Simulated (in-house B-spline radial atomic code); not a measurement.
**Lr⁶⁺: excited configurations**

Wanted: excitation energies of Lr⁶⁺ as differences of total energies (ΔSCF).

Program: in-house B-spline radial atomic code version 1. Level of theory: scalar-relativistic (spin-free one-electron X2C) PBE0, spin-polarised, spherical density, exact exchange averaged over the configuration, Fermi nucleus, basis-set limit. These are calculated values, not measurements, unless marked.

## (1) Starting point

* element: lawrencium (Z = 103)
* charge: +6
* electrons: 97
* configuration: [Rn] 5f11
* Hamiltonian: scalar-relativistic (X2C)
* nucleus: Fermi, rms radius 5.947 fm

The outer shells:

[Rn] 5f11
```
[Rn] core
5f [↑↓][↑↓][↑↓][↑↓][↑ ][↑ ][↑ ]
```

Where spins are not typed, each open shell is filled with up spins first.

Input settings:

```ini
Z = 103
electrons = 97.0
configuration = [Rn] 5f11
hamiltonian = x2c
method = pbe0
spin_polarised = True
nucleus = fermi
rms_radius = 5.946506266393366
mass_number = 266
atomic_mass = 266.119874
speed_of_light = 137.035999084
exact_exchange = averaged over the configuration
```

This reference run was done before. Its total energy is -37545.964237 hartree, and its levels are (the highest eight at most):

```csv
orbital,occupation,energy (eV),<r> (bohr)
5d up,5,-251.19,0.6977
5d down,5,-247.74,0.6970
6s up,1,-153.47,1.131
6s down,1,-151.51,1.136
6p up,3,-106.93,1.357
6p down,3,-105.59,1.366
5f up,7,-97.845,0.8996
5f down,4,-95.393,0.9048
```

## (2) Run with [Rn] 5f10 7s1

Settings: those of step 1 with these lines changed.

```diff
@@ -2,3 +2,3 @@
 electrons = 97.0
-configuration = [Rn] 5f11
+configuration = [Rn] 5f10 7s1
 hamiltonian = x2c
```

On the command line:

```console
python run_scf.py task.json out
```

task.json lists these runs, among others, and the program works through them in turn.

Main fields of the result record, rounded:

```text
{
  "status": "converged",
  "iterations": 10,
  "energy [hartree]": {"total": -37544.606598, "kinetic": 49489.2375405, "nuclear": -99917.1128427, "coulomb": 13484.0086451, "exact_exchange": -147.359080403, "xc": -453.380860567},
  "orbitals [hartree, bohr; first row names the columns]": [
    ["name", "occ", "eps", "<r>"],
    ["1s up", 1.0, -5633.2975, 0.010412],
    ["1s down", 1.0, -5633.2952, 0.010412],
    ["2s up", 1.0, -1106.2243, 0.046732],
    ["2s down", 1.0, -1106.2215, 0.046732],
    ["2p up", 3.0, -887.98579, 0.04528],
    ["2p down", 3.0, -887.98368, 0.04528],
    ["3s up", 1.0, -292.69893, 0.12326],
    ["3s down", 1.0, -292.66225, 0.12325],
    ["3p up", 3.0, -233.24617, 0.12955],
    ["3p down", 3.0, -233.20604, 0.12955],
    ["3d up", 5.0, -185.91321, 0.12005],
    ["3d down", 5.0, -185.87583, 0.12004],
    ["4s up", 1.0, -82.41747, 0.26554],
    ["4s down", 1.0, -82.394147, 0.26556],
    ["4p up", 3.0, -62.908531, 0.28941],
    ["4p down", 3.0, -62.889267, 0.28939],
    ["4d up", 5.0, -45.032453, 0.30098],
    ["4d down", 5.0, -45.010277, 0.30091],
    ["5s up", 1.0, -22.251387, 0.53635],
    ["5s down", 1.0, -22.140877, 0.53545],
    ["5p up", 3.0, -15.863669, 0.60546],
    ["5p down", 3.0, -15.723952, 0.60431],
    ["4f up", 7.0, -28.002501, 0.28969],
    ["4f down", 7.0, -27.960324, 0.28974],
    ["5d up", 5.0, -9.6163133, 0.6951],
    ["5d down", 5.0, -9.4404521, 0.69424],
    ["6s up", 1.0, -5.9235706, 1.1169],
    ["6s down", 1.0, -5.8158309, 1.1236],
    ["6p up", 3.0, -4.1580498, 1.3354],
    ["6p down", 3.0, -4.0788692, 1.341],
    ["5f up", 7.0, -3.936064, 0.88218],
    ["5f down", 3.0, -3.8083149, 0.88725],
    ["7s up", 1.0, -2.2787106, 2.2943]
  ],
  "sum_r [bohr^k]": {"-1": 1037.92, "1": 44.99201, "2": 41.73339},
  "energy_minus_base [hartree]": 1.35763893
}
```

Wall time 0.68 s (1 thread, shared host).

energy_minus_base is the energy less that of the reference run.

## (3) Run with [Xe] 4f13 5d10 5f11 6s2 6p6 6d1

Settings: those of step 2 with these lines changed.

```diff
@@ -2,3 +2,3 @@
 electrons = 97.0
-configuration = [Rn] 5f10 7s1
+configuration = [Xe] 4f13 5d10 5f11 6s2 6p6 6d1
 hamiltonian = x2c
```

From the record:

```text
{
  "status": "converged",
  "iterations": 10,
  "energy [hartree]": {"total": -37520.5784842, "kinetic": 49467.9482082, "nuclear": -99815.6725417, "coulomb": 13425.9290458, "exact_exchange": -146.473913808, "xc": -452.309282721},
  "orbitals [hartree, bohr; first row names the columns]": [
    ["name", "occ", "eps", "<r>"],
    ["1s up", 1.0, -5634.2922, 0.010412],
    ["1s down", 1.0, -5634.2924, 0.010412],
    ["2s up", 1.0, -1107.2832, 0.046734],
    ["2s down", 1.0, -1107.2776, 0.046734],
    ["2p up", 3.0, -889.04274, 0.045282],
    ["2p down", 3.0, -889.03685, 0.045282],
    ["3s up", 1.0, -293.85637, 0.12326],
    ["3s down", 1.0, -293.7663, 0.12324],
    ["3p up", 3.0, -234.40163, 0.12954],
    ["3p down", 3.0, -234.29843, 0.12952],
    ["3d up", 5.0, -187.06679, 0.12004],
    ["3d down", 5.0, -186.9693, 0.12],
    ["4s up", 1.0, -83.315017, 0.26495],
    ["4s down", 1.0, -83.198307, 0.26501],
    ["4p up", 3.0, -63.73011, 0.28848],
    ["4p down", 3.0, -63.620275, 0.28854],
    ["4d up", 5.0, -45.820505, 0.29952],
    ["4d down", 5.0, -45.698521, 0.29961],
    ["5s up", 1.0, -22.481713, 0.53264],
    ["5s down", 1.0, -22.369137, 0.53228],
    ["5p up", 3.0, -16.007847, 0.60034],
    ["5p down", 3.0, -15.880678, 0.59997],
    ["4f up", 7.0, -28.853806, 0.28734],
    ["4f down", 6.0, -28.72856, 0.28746],
    ["5d up", 5.0, -9.6871867, 0.68728],
    ["5d down", 5.0, -9.5380725, 0.68723],
    ["5f up", 7.0, -3.9316922, 0.86667],
    ["5f down", 4.0, -3.8200726, 0.87038],
    ["6s up", 1.0, -5.8610734, 1.1152],
    ["6s down", 1.0, -5.7664707, 1.1178],
    ["6p up", 3.0, -4.1027377, 1.3328],
    ["6p down", 3.0, -4.0179595, 1.3377],
    ["6d up", 1.0, -2.4932421, 1.7394]
  ],
  "sum_r [bohr^k]": {"-1": 1036.936, "1": 44.67335, "2": 39.51401},
  "energy_minus_base [hartree]": 25.3857528
}
```

Wall time 0.73 s (1 thread, shared host).

## (4) Configuration [Xe] 4f14 5d9 5f11 6s2 6p6 7s1

Settings: those of step 3 with these lines changed.

```diff
@@ -2,3 +2,3 @@
 electrons = 97.0
-configuration = [Xe] 4f13 5d10 5f11 6s2 6p6 6d1
+configuration = [Xe] 4f14 5d9 5f11 6s2 6p6 7s1
 hamiltonian = x2c
```

From the record:

```text
{
  "status": "converged",
  "iterations": 10,
  "energy [hartree]": {"total": -37538.9870453, "kinetic": 49483.2913267, "nuclear": -99894.6793447, "coulomb": 13472.6227226, "exact_exchange": -147.04648711, "xc": -453.17526277},
  "orbitals [hartree, bohr; first row names the columns]": [
    ["name", "occ", "eps", "<r>"],
    ["1s up", 1.0, -5633.5198, 0.010412],
    ["1s down", 1.0, -5633.5172, 0.010412],
    ["2s up", 1.0, -1106.4389, 0.046732],
    ["2s down", 1.0, -1106.423, 0.046731],
    ["2p up", 3.0, -888.20141, 0.045279],
    ["2p down", 3.0, -888.18632, 0.045278],
    ["3s up", 1.0, -292.84661, 0.12325],
    ["3s down", 1.0, -292.81184, 0.12325],
    ["3p up", 3.0, -233.39258, 0.12955],
    ["3p down", 3.0, -233.35463, 0.12954],
    ["3d up", 5.0, -186.06707, 0.12004],
    ["3d down", 5.0, -186.02616, 0.12003],
    ["4s up", 1.0, -82.555851, 0.26552],
    ["4s down", 1.0, -82.523286, 0.26555],
    ["4p up", 3.0, -63.045476, 0.28938],
    ["4p down", 3.0, -63.017539, 0.28937],
    ["4d up", 5.0, -45.169289, 0.30093],
    ["4d down", 5.0, -45.135011, 0.30095],
    ["5s up", 1.0, -22.361157, 0.53587],
    ["5s down", 1.0, -22.217433, 0.53492],
    ["5p up", 3.0, -15.960679, 0.60452],
    ["5p down", 3.0, -15.781242, 0.60362],
    ["4f up", 7.0, -28.133784, 0.28963],
    ["4f down", 7.0, -28.088066, 0.28964],
    ["5d up", 5.0, -9.6965441, 0.69308],
    ["5d down", 4.0, -9.5129726, 0.69298],
    ["5f up", 7.0, -3.9887075, 0.8755],
    ["5f down", 4.0, -3.8471658, 0.88325],
    ["6s up", 1.0, -5.9455762, 1.1138],
    ["6s down", 1.0, -5.8464772, 1.1208],
    ["6p up", 3.0, -4.1699107, 1.3317],
    ["6p down", 3.0, -4.099894, 1.3368],
    ["7s up", 1.0, -2.2823709, 2.2908]
  ],
  "sum_r [bohr^k]": {"-1": 1037.703, "1": 45.06669, "2": 41.83782},
  "energy_minus_base [hartree]": 6.97719169
}
```

Wall time 0.78 s (1 thread, shared host).

Radial density 4πr²n(r) and radial functions P(r) = rR(r):

```csv
r (bohr),4πr²n,5d down,5f down
0.00149,97.97,0.0002,0.0000
0.00234,132.7,0.0006,0.0000
0.00367,162.7,0.0018,0.0000
0.00577,172.1,0.0054,0.0000
0.00907,152.6,0.0165,0.0002
0.0143,133.3,0.0482,0.0012
0.0224,168.4,0.1275,0.0055
0.0352,210.5,0.2937,0.0231
0.0554,168.8,0.5235,0.0851
0.0871,195.4,0.5532,0.2504
0.137,164.8,-0.0390,0.5249
0.215,148.5,-0.7970,0.6248
0.338,101.3,-0.1800,0.0662
0.532,56.66,1.2445,-0.8880
0.836,35.39,1.1327,-1.1402
1.31,13.67,0.3074,-0.6356
2.06,2.207,0.0227,-0.1602
3.25,0.2061,0.0003,-0.0129
5.10,0.001709,0.0000,-0.0002
8.02,1.106e-07,0.0000,0.0000
```

On the record's full grid the radial density has clear maxima near r = 0.0058, 0.035, 0.11, 0.27 bohr.

X-ray form factor of the spherical density:

```csv
sinθ/λ (1/Å),f (electrons)
0,97.000
0.1,94.078
0.2,86.859
0.3,78.143
0.4,69.777
0.6,56.480
0.8,47.323
1,40.627
1.4,31.124
1.8,24.250
2.5,16.587
4,10.714
6,6.207
```

## (5) Configuration [Xe] 4f14 5d10 5f11 6s2 6p5 6d1

Settings: those of step 4 with these lines changed.

```diff
@@ -2,3 +2,3 @@
 electrons = 97.0
-configuration = [Xe] 4f14 5d9 5f11 6s2 6p6 7s1
+configuration = [Xe] 4f14 5d10 5f11 6s2 6p5 6d1
 hamiltonian = x2c
```

From the record:

```text
{
  "status": "converged",
  "iterations": 10,
  "energy [hartree]": {"total": -37544.5079071, "kinetic": 49486.3962896, "nuclear": -99940.2432609, "coulomb": 13510.4289791, "exact_exchange": -147.329312227, "xc": -453.760602657},
  "orbitals [hartree, bohr; first row names the columns]": [
    ["name", "occ", "eps", "<r>"],
    ["1s up", 1.0, -5633.0531, 0.010412],
    ["1s down", 1.0, -5633.05, 0.010412],
    ["2s up", 1.0, -1105.9411, 0.046732],
    ["2s down", 1.0, -1105.9367, 0.046732],
    ["2p up", 3.0, -887.70458, 0.045279],
    ["2p down", 3.0, -887.69892, 0.045279],
    ["3s up", 1.0, -292.38537, 0.12326],
    ["3s down", 1.0, -292.35715, 0.12325],
    ["3p up", 3.0, -232.93307, 0.12955],
    ["3p down", 3.0, -232.90131, 0.12955],
    ["3d up", 5.0, -185.60075, 0.12005],
    ["3d down", 5.0, -185.57106, 0.12004],
    ["4s up", 1.0, -82.113085, 0.26556],
    ["4s down", 1.0, -82.092262, 0.26557],
    ["4p up", 3.0, -62.606977, 0.28942],
    ["4p down", 3.0, -62.588416, 0.28942],
    ["4d up", 5.0, -44.73147, 0.30099],
    ["4d down", 5.0, -44.711163, 0.30094],
    ["5s up", 1.0, -21.953237, 0.53665],
    ["5s down", 1.0, -21.862795, 0.53605],
    ["5p up", 3.0, -15.573976, 0.60615],
    ["5p down", 3.0, -15.462146, 0.60552],
    ["4f up", 7.0, -27.696291, 0.28974],
    ["4f down", 7.0, -27.662495, 0.28979],
    ["5d up", 5.0, -9.3420467, 0.69755],
    ["5d down", 5.0, -9.2032639, 0.69611],
    ["5f up", 7.0, -3.7041638, 0.89819],
    ["5f down", 4.0, -3.5890326, 0.89708],
    ["6s up", 1.0, -5.750186, 1.1298],
    ["6s down", 1.0, -5.5995047, 1.1295],
    ["6p up", 3.0, -4.0365269, 1.3515],
    ["6p down", 2.0, -3.9085455, 1.3572],
    ["6d up", 1.0, -2.4626153, 1.765]
  ],
  "sum_r [bohr^k]": {"-1": 1038.139, "1": 44.28918, "2": 39.00887},
  "energy_minus_base [hartree]": 1.45632985
}
```

It took 0.75 s on 1 thread, shared host.

## (6) Run with [Xe] 4f14 5d10 5f11 6s2 6p5 7p1

Settings: those of step 5 with these lines changed.

```diff
@@ -2,3 +2,3 @@
 electrons = 97.0
-configuration = [Xe] 4f14 5d10 5f11 6s2 6p5 6d1
+configuration = [Xe] 4f14 5d10 5f11 6s2 6p5 7p1
 hamiltonian = x2c
```

From the record:

```text
{
  "status": "converged",
  "iterations": 10,
  "energy [hartree]": {"total": -37543.789341, "kinetic": 49486.0331528, "nuclear": -99923.8935204, "coulomb": 13494.9116734, "exact_exchange": -147.279974895, "xc": -453.560671886},
  "orbitals [hartree, bohr; first row names the columns]": [
    ["name", "occ", "eps", "<r>"],
    ["1s up", 1.0, -5633.215, 0.010412],
    ["1s down", 1.0, -5633.2108, 0.010412],
    ["2s up", 1.0, -1106.1072, 0.046732],
    ["2s down", 1.0, -1106.1042, 0.046732],
    ["2p up", 3.0, -887.87087, 0.045279],
    ["2p down", 3.0, -887.86615, 0.045279],
    ["3s up", 1.0, -292.54948, 0.12326],
    ["3s down", 1.0, -292.52104, 0.12325],
    ["3p up", 3.0, -233.09709, 0.12955],
    ["3p down", 3.0, -233.06505, 0.12955],
    ["3d up", 5.0, -185.76477, 0.12005],
    ["3d down", 5.0, -185.73579, 0.12004],
    ["4s up", 1.0, -82.275324, 0.26555],
    ["4s down", 1.0, -82.254884, 0.26557],
    ["4p up", 3.0, -62.76914, 0.28942],
    ["4p down", 3.0, -62.750803, 0.28941],
    ["4d up", 5.0, -44.892921, 0.30099],
    ["4d down", 5.0, -44.873623, 0.30094],
    ["5s up", 1.0, -22.112449, 0.53663],
    ["5s down", 1.0, -22.023626, 0.53602],
    ["5p up", 3.0, -15.732808, 0.60617],
    ["5p down", 3.0, -15.622373, 0.60549],
    ["4f up", 7.0, -27.85803, 0.28973],
    ["4f down", 7.0, -27.824719, 0.28978],
    ["5d up", 5.0, -9.5002835, 0.69749],
    ["5d down", 5.0, -9.3630585, 0.69606],
    ["5f up", 7.0, -3.8576405, 0.89397],
    ["5f down", 4.0, -3.7468479, 0.89498],
    ["6s up", 1.0, -5.8959829, 1.1246],
    ["6s down", 1.0, -5.7561049, 1.1272],
    ["6p up", 3.0, -4.1587115, 1.341],
    ["6p down", 2.0, -4.054976, 1.349],
    ["7p up", 1.0, -1.8110035, 2.7441]
  ],
  "sum_r [bohr^k]": {"-1": 1037.981, "1": 45.17407, "2": 43.56512},
  "energy_minus_base [hartree]": 2.17489593
}
```

Run time: 0.78 s. Hardware: 1 thread, shared host.

## (7) Configuration [Rn] 5f10 7f1

Settings: those of step 6 with these lines changed.

```diff
@@ -2,3 +2,3 @@
 electrons = 97.0
-configuration = [Xe] 4f14 5d10 5f11 6s2 6p5 7p1
+configuration = [Rn] 5f10 7f1
 hamiltonian = x2c
```

From the record:

```text
{
  "status": "converged",
  "iterations": 10,
  "energy [hartree]": {"total": -37543.1740099, "kinetic": 49486.8003005, "nuclear": -99894.0179328, "coulomb": 13464.5726584, "exact_exchange": -147.293204012, "xc": -453.23583194},
  "orbitals [hartree, bohr; first row names the columns]": [
    ["name", "occ", "eps", "<r>"],
    ["1s up", 1.0, -5633.5098, 0.010412],
    ["1s down", 1.0, -5633.5099, 0.010412],
    ["2s up", 1.0, -1106.4301, 0.046732],
    ["2s down", 1.0, -1106.4288, 0.046732],
    ["2p up", 3.0, -888.19217, 0.04528],
    ["2p down", 3.0, -888.1907, 0.04528],
    ["3s up", 1.0, -292.90101, 0.12326],
    ["3s down", 1.0, -292.86518, 0.12325],
    ["3p up", 3.0, -233.44883, 0.12955],
    ["3p down", 3.0, -233.40884, 0.12954],
    ["3d up", 5.0, -186.11602, 0.12005],
    ["3d down", 5.0, -186.07866, 0.12004],
    ["4s up", 1.0, -82.618414, 0.26554],
    ["4s down", 1.0, -82.596774, 0.26556],
    ["4p up", 3.0, -63.110131, 0.2894],
    ["4p down", 3.0, -63.09184, 0.28939],
    ["4d up", 5.0, -45.234086, 0.30097],
    ["4d down", 5.0, -45.212724, 0.30091],
    ["5s up", 1.0, -22.450268, 0.53638],
    ["5s down", 1.0, -22.341851, 0.53544],
    ["5p up", 3.0, -16.063627, 0.60538],
    ["5p down", 3.0, -15.924651, 0.60429],
    ["4f up", 7.0, -28.204244, 0.28968],
    ["4f down", 7.0, -28.16242, 0.28974],
    ["5d up", 5.0, -9.8155523, 0.69492],
    ["5d down", 5.0, -9.6407595, 0.69416],
    ["6s up", 1.0, -6.110315, 1.1161],
    ["6s down", 1.0, -6.0114516, 1.1222],
    ["6p up", 3.0, -4.3386031, 1.3267],
    ["6p down", 3.0, -4.2683029, 1.3365],
    ["5f up", 7.0, -4.1322305, 0.88014],
    ["5f down", 3.0, -4.0065294, 0.88586],
    ["7f up", 1.0, -0.91756287, 4.699]
  ],
  "sum_r [bohr^k]": {"-1": 1037.691, "1": 47.335, "2": 60.51452},
  "energy_minus_base [hartree]": 2.79022709
}
```

Run time: 0.73 s. Hardware: 1 thread, shared host.

## (8) Energies above the reference

| net move | configuration | 2|M_S|+1 | energy above the reference (eV) | largest <r> (bohr) |
| --- | --- | --- | --- | --- |
| 5f → 7s | [Rn] 5f10 7s1 | 6 | 36.943 | 2.29 |
| 6p → 6d | [Xe] 4f14 5d10 5f11 6s2 6p5 6d1 | 6 | 39.629 | 1.76 |
| 6p → 7p | [Xe] 4f14 5d10 5f11 6s2 6p5 7p1 | 6 | 59.182 | 2.74 |
| 5f → 7f | [Rn] 5f10 7f1 | 6 | 75.926 | 4.70 |
| 5d → 7s | [Xe] 4f14 5d9 5f11 6s2 6p6 7s1 | 6 | 189.86 | 2.29 |
| 4f → 6d | [Xe] 4f13 5d10 5f11 6s2 6p6 6d1 | 6 | 690.78 | 1.74 |

At the bottom stands 5f → 7s (36.943 eV), at the top 4f → 6d (690.78 eV). 2 of them lie more than 60 % above minus the reference's highest level (95.393 eV), in the range where a state can decay by emitting an electron. The reference has 2|M_S|+1 = 4; 6 of the configurations differ from it in spin. These are spherical averages at the typed spins, not spectroscopic levels.
